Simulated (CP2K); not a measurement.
**AsH2 (SMILES [AsH2]) at UB97-D-D3(0)/DZVP-MOLOPT-SCAN-GTH (core potential, ngrids 5)**

What is the vertical doublet–quartet gap of AsH2 at UB97-D-D3(0)/DZVP-MOLOPT-SCAN-GTH (core potential, ngrids 5)? 

The results are computed with CP2K 2026.2.

2 further runs of the same task are left out: 2 set aside as unsound or not needed. Runs told in other sessions of the task aren't counted.

## 1. The molecule

AsH2: 3 atoms, total charge 0, spin state doublet. As SMILES, `[AsH2]`. The coordinates come from a PBE0-D4/def2-TZVP relaxation.

Bond lengths: As1–H2 1.526 Å, As1–H3 1.526 Å. Angles: H2–As1–H3 90.7°.

## 2. The energy at UB97-D-D3(0)/DZVP-MOLOPT-SCAN-GTH (core potential, ngrids 5)

File gas.inp:

```
&FORCE_EVAL
   METHOD QS
   &DFT
      BASIS_SET_FILE_NAME BASIS_MOLOPT_UZH
      POTENTIAL_FILE_NAME POTENTIAL_UZH
      MULTIPLICITY 2
      SPIN_POLARIZED T
      &QS
         METHOD GPW
         EPS_DEFAULT 1.0E-10
      &END QS
      &MGRID
         CUTOFF 350
         REL_CUTOFF 60
         NGRIDS 5
      &END MGRID
      # cluster boundary conditions
      &POISSON
         PERIODIC NONE
         POISSON_SOLVER MULTIPOLE
      &END POISSON
      &SCF
         SCF_GUESS ATOMIC
         EPS_SCF 1.0E-05
         MAX_SCF 40
         &OT
            MINIMIZER DIIS
            PRECONDITIONER FULL_ALL
         &END OT
         &OUTER_SCF
            EPS_SCF 1.0E-05
            MAX_SCF 2
         &END OUTER_SCF
      &END SCF
      &XC
         &XC_FUNCTIONAL
            &GGA_XC_B97_D
            &END GGA_XC_B97_D
         &END XC_FUNCTIONAL
         &VDW_POTENTIAL
            POTENTIAL_TYPE PAIR_POTENTIAL
            &PAIR_POTENTIAL
               TYPE DFTD3
               PARAMETER_FILE_NAME dftd3.dat
               REFERENCE_FUNCTIONAL B97-D
               R_CUTOFF 15
            &END PAIR_POTENTIAL
         &END VDW_POTENTIAL
      &END XC
      # extra output
      &PRINT
         &MOMENTS
            PERIODIC F
            REFERENCE COM
            MAX_MOMENT 1
         &END MOMENTS
         &MO_CUBES
            NLUMO 2
            NHOMO -1
            WRITE_CUBE F
         &END MO_CUBES
         &HIRSHFELD OFF
         &END HIRSHFELD
      &END PRINT
   &END DFT
   &SUBSYS
      &CELL
         ABC 8.3 8.9 7.7
         PERIODIC NONE
      &END CELL
      &COORD
         As    -0.573310     0.327430    -0.274790
         H      0.680410     0.795730     0.459110
         H     -0.107090    -1.123160    -0.184320
      &END COORD
      &TOPOLOGY
         &CENTER_COORDINATES
         &END CENTER_COORDINATES
      &END TOPOLOGY
      &KIND As
         BASIS_SET DZVP-MOLOPT-SCAN-GTH-q5
         POTENTIAL GTH-PBE-q5
      &END KIND
      &KIND H
         BASIS_SET DZVP-MOLOPT-SCAN-GTH-q1
         POTENTIAL GTH-PBE-q1
      &END KIND
   &END SUBSYS
&END FORCE_EVAL

&GLOBAL
   PROJECT_NAME gas
   RUN_TYPE ENERGY
   PRINT_LEVEL MEDIUM
&END GLOBAL
```

Command:

```
$ OMP_NUM_THREADS=1 cp2k.psmp gas.inp > gas.out
```

The log of the run:

```text
CP2K| version string:                                       CP2K version 2026.2
[...]
 GLOBAL| Method name                                                        CP2K
[...]
 GLOBAL| Run type                                                         ENERGY
[...]
 DFT| Spin unrestricted (spin-polarized) Kohn-Sham calculation               UKS
 DFT| Multiplicity                                                             2
[...]
 DFT| Charge                                                                   0
[...]
 FUNCTIONAL| GGA_XC_B97_D:
[...]
 QS| Method:                                                                 GPW
[...]
 QS| Density cutoff [a.u.]:                                                175.0
[...]
 QS| Relative density cutoff [a.u.]:                                        30.0
[...]
                             - Atoms:                                          3
[...]
                             - Spherical basis functions:                     23
[...]
 Number of electrons:                                                          4
[...]
     1 OT DIIS     0.15E+00    1.0     0.13118685        -6.9254145216 -6.93E+00
[...]
    15 OT DIIS     0.15E+00    1.1     0.00000949        -7.4439034457 -8.90E-09
  *** SCF run converged in    15 steps ***
[...]
  Overlap energy of the core charge distribution:               0.00000081084734
  Self energy of the core charge distribution:                -16.35976739467557
  Core Hamiltonian energy:                                      4.04210037616657
  Hartree energy:                                               7.12600508645857
  Exchange-correlation energy:                                 -2.25189298768814
  Dispersion energy:                                           -0.00034933676927
  Total energy:                                                -7.44390344566049
[...]
                     Mulliken Population Analysis
 #  Atom  Element  Kind  Atomic population (alpha,beta) Net charge  Spin moment
       1     As       1         3.006617     1.966855     0.026528     1.039762
       2     H        2         0.496522     0.516420    -0.012942    -0.019898
       3     H        2         0.496861     0.516725    -0.013587    -0.019864
 # Total charge and spin        4.000000     3.000000     0.000000     1.000000
[...]
  Dipole moment [Debye]
    X=  0.3202960E+00 Y= -0.1753695E+00 Z=  0.1550340E+00  Total=      0.3967108
[...]
 HOMO - LUMO gap [eV] :    2.830785
 ENERGY| Total FORCE_EVAL ( QS ) energy [hartree]             -7.443903445660492
[...]
```

Run time: 17 s. Hardware: 1 thread of Arm Neoverse V2, shared host; peak memory 0.57 GiB.

## 3. The quartet at the same level

File calc.inp:

```
&GLOBAL
   PROJECT_NAME calc
   RUN_TYPE ENERGY
   PRINT_LEVEL MEDIUM
&END GLOBAL

&FORCE_EVAL
   METHOD QS
   &DFT
      BASIS_SET_FILE_NAME BASIS_MOLOPT_UZH
      POTENTIAL_FILE_NAME POTENTIAL_UZH
      MULTIPLICITY 4
      UNRESTRICTED_KOHN_SHAM T
      &QS
         METHOD GPW
         EPS_DEFAULT 1.0E-10
      &END QS
      &MGRID
         CUTOFF 350
         REL_CUTOFF 60
         NGRIDS 5
      &END MGRID
      &POISSON
         PERIODIC NONE
         POISSON_SOLVER MULTIPOLE
      &END POISSON
      &SCF
         SCF_GUESS ATOMIC
         EPS_SCF 1.0E-05
         MAX_SCF 40
         &OT
            MINIMIZER DIIS
            PRECONDITIONER FULL_ALL
         &END OT
         &OUTER_SCF
            EPS_SCF 1.0E-05
            MAX_SCF 2
         &END OUTER_SCF
      &END SCF
      &XC
         &XC_FUNCTIONAL
            &GGA_XC_B97_D
            &END GGA_XC_B97_D
         &END XC_FUNCTIONAL
         &VDW_POTENTIAL
            POTENTIAL_TYPE PAIR_POTENTIAL
            &PAIR_POTENTIAL
               TYPE DFTD3
               PARAMETER_FILE_NAME dftd3.dat
               REFERENCE_FUNCTIONAL B97-D
               R_CUTOFF 15
            &END PAIR_POTENTIAL
         &END VDW_POTENTIAL
      &END XC
      &PRINT
         &MOMENTS
            PERIODIC F
            REFERENCE COM
            MAX_MOMENT 1
         &END MOMENTS
         &MO_CUBES
            NLUMO 2
            NHOMO -1
            WRITE_CUBE F
         &END MO_CUBES
         &HIRSHFELD OFF
         &END HIRSHFELD
      &END PRINT
   &END DFT
   &SUBSYS
      &CELL
         ABC 8.3 8.9 7.7
         PERIODIC NONE
      &END CELL
      &COORD
         As    -0.573310     0.327430    -0.274790
         H      0.680410     0.795730     0.459110
         H     -0.107090    -1.123160    -0.184320
      &END COORD
      &TOPOLOGY
         &CENTER_COORDINATES
         &END CENTER_COORDINATES
      &END TOPOLOGY
      &KIND As
         BASIS_SET DZVP-MOLOPT-SCAN-GTH-q5
         POTENTIAL GTH-PBE-q5
      &END KIND
      &KIND H
         BASIS_SET DZVP-MOLOPT-SCAN-GTH-q1
         POTENTIAL GTH-PBE-q1
      &END KIND
   &END SUBSYS
&END FORCE_EVAL
```

Command:

```
$ OMP_NUM_THREADS=1 cp2k.psmp -i calc.inp > calc.out 2>&1
```

The log of the run:

```text
CP2K| version string:                                       CP2K version 2026.2
[...]
 GLOBAL| Method name                                                        CP2K
[...]
 GLOBAL| Run type                                                         ENERGY
[...]
 DFT| Spin unrestricted (spin-polarized) Kohn-Sham calculation               UKS
 DFT| Multiplicity                                                             4
[...]
 DFT| Charge                                                                   0
[...]
 FUNCTIONAL| GGA_XC_B97_D:
[...]
 QS| Method:                                                                 GPW
[...]
 QS| Density cutoff [a.u.]:                                                175.0
[...]
 QS| Relative density cutoff [a.u.]:                                        30.0
[...]
                             - Atoms:                                          3
[...]
                             - Spherical basis functions:                     23
[...]
 Number of electrons:                                                          5
[...]
     1 OT DIIS     0.15E+00    1.0     0.10468899        -6.8752779077 -6.88E+00
[...]
    16 OT DIIS     0.15E+00    1.1     0.00000967        -7.1885811505 -1.23E-08
  *** SCF run converged in    16 steps ***
[...]
  Overlap energy of the core charge distribution:               0.00000081084734
  Self energy of the core charge distribution:                -16.35976739467557
  Core Hamiltonian energy:                                      4.30567551239801
  Hartree energy:                                               7.16414573304460
  Exchange-correlation energy:                                 -2.29828647530893
  Dispersion energy:                                           -0.00034933676927
  Total energy:                                                -7.18858115046381
[...]
                     Mulliken Population Analysis
 #  Atom  Element  Kind  Atomic population (alpha,beta) Net charge  Spin moment
       1     As       1         3.627535     1.286151     0.086314     2.341384
       2     H        2         0.686400     0.356962    -0.043362     0.329438
       3     H        2         0.686065     0.356887    -0.042951     0.329178
 # Total charge and spin        5.000000     2.000000    -0.000000     3.000000
[...]
  Dipole moment [Debye]
    X=  0.2949371E+00 Y= -0.1672447E+00 Z=  0.1424991E+00  Total=      0.3677835
[...]
 HOMO - LUMO gap [eV] :    1.384232
 ENERGY| Total FORCE_EVAL ( QS ) energy [hartree]             -7.188581150463812
[...]
```

It took 19 s on 1 thread of Arm Neoverse V2, shared host; peak memory 0.57 GiB.

## 4. Outcome

At UB97-D-D3(0)/DZVP-MOLOPT-SCAN-GTH (core potential, ngrids 5):

```
                                        quantity         value
                           doublet: total energy   -7.44390 Eh
                          doublet: dipole moment        0.40 D
     doublet: HOMO energy (highest over α and β)      -5.35 eV
      doublet: LUMO energy (lowest over α and β)      -4.21 eV
                      doublet: dispersion energy  -0.92 kJ/mol
                                   doublet: ⟨S²⟩         0.753
                           quartet: total energy   -7.18858 Eh
                          quartet: dipole moment        0.37 D
     quartet: HOMO energy (highest over α and β)      -0.20 eV
                      quartet: dispersion energy  -0.92 kJ/mol
                                   quartet: ⟨S²⟩         3.754
vertical energy of the quartet above the doublet      6.948 eV
```

In words: At this shape the quartet lies 6.95 eV (160 kcal/mol) above the doublet.
